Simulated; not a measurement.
This script for a relaxed scan of one distance of CHFI, SMILES F[CH]I with the program's Python interface holds a mistake.

The script, `run_relaxed_scan.py`:
```python
"""One bond of CHFI held at set lengths while the rest relaxes."""

import warnings

import dft
import numpy as np

warnings.simplefilter("ignore", dft.DeckWarning)

mol = (
    dft.Crystal.molecule()
    .atom("F", (-0.045, -1.2139, 0.7589))
    .atom("C", (0.1341, -0.0254, 0.0826))
    .atom("I", (-1.2218, 0.7918, -1.1776))
    .atom("H", (1.1883, 0.3872, 0.3157))
)

setup = (
    mol.calculation()
    .basis(gaussian="def2-SVP")
    .functional("PBE")
    .spin("collinear", total=1)
    .charge(0.5)
)
symbols = [site.symbol for site in mol.cartesian_sites]
pairs = [(0, 1), (1, 2), (1, 3)]
print("held (A)   E (eV)        ", "  ".join(f"{symbols[i]}{i}-{symbols[j]}{j}" for i, j in pairs))
for length in [1.27, 1.38, 1.49, 1.65, 1.86]:
    report = setup.relax(constraints=[dft.DistanceConstraint((0, 1), at=length)], force_tolerance=0.02, max_steps=60).run().report
    xyz = np.array(report["positions_ang"])
    print(f"{length:6.2f} {report['free_energy_ev']:14.5f}  ", "  ".join(f"{np.linalg.norm(xyz[i] - xyz[j]):.3f}" for i, j in pairs))
```

```console
$ python run_relaxed_scan.py
held (A)   E (eV)         F0-C1  C1-I2  C1-H3
Traceback (most recent call last):
  File "run_relaxed_scan.py", line 29, in <module>
    report = setup.relax(constraints=[dft.DistanceConstraint((0, 1), at=length)], force_tolerance=0.02, max_steps=60).run().report
             ~~~~~~~~~~~~~~~~~~~~~~~~~~~~~~~~~~~~~~~~~~~~~~~~~~~~~~~~~~~~~~~~~~~~~~~~~~~~~~~~~~~~~~~~~~~~~~~~~~~~~~~~~~~~~~~^^
  ...
dft.RefusalError: invalid value for `total_charge`: a molecule in open space takes a whole number
```
(Library frames cut from the traceback.)

Why does it end like this?

The fault: a molecule's charge must be whole. The correction:

```diff
--- before
+++ after
@@ -22,3 +22,2 @@
     .spin("collinear", total=1)
-    .charge(0.5)
 )
```

With that change:

```console
$ python run_relaxed_scan.py
held (A)   E (eV)         F0-C1  C1-I2  C1-H3
  1.27   -11861.61023   1.270  2.126  1.110
  1.38   -11861.64519   1.380  2.095  1.107
  1.49   -11861.33499   1.490  2.074  1.106
  1.65   -11860.65271   1.650  2.050  1.105
  1.86   -11859.70808   1.860  2.026  1.106
```

Caveats:
- Total energies depend on the basis set; only differences at equal settings carry meaning.
- The energies are electronic: no zero-point or thermal terms, and the basis set is short of its limit.
- def2 sets replace the cores of elements past krypton by effective core potentials.
- The run takes the species as open-shell (spin multiplicity 2), which needn't be its ground state.
- The script silences the warnings on its input, which a real study should read.
- Run time: 77 s on 1 thread of Arm Neoverse V2, with other jobs on the host, peak memory 0.22 GiB.
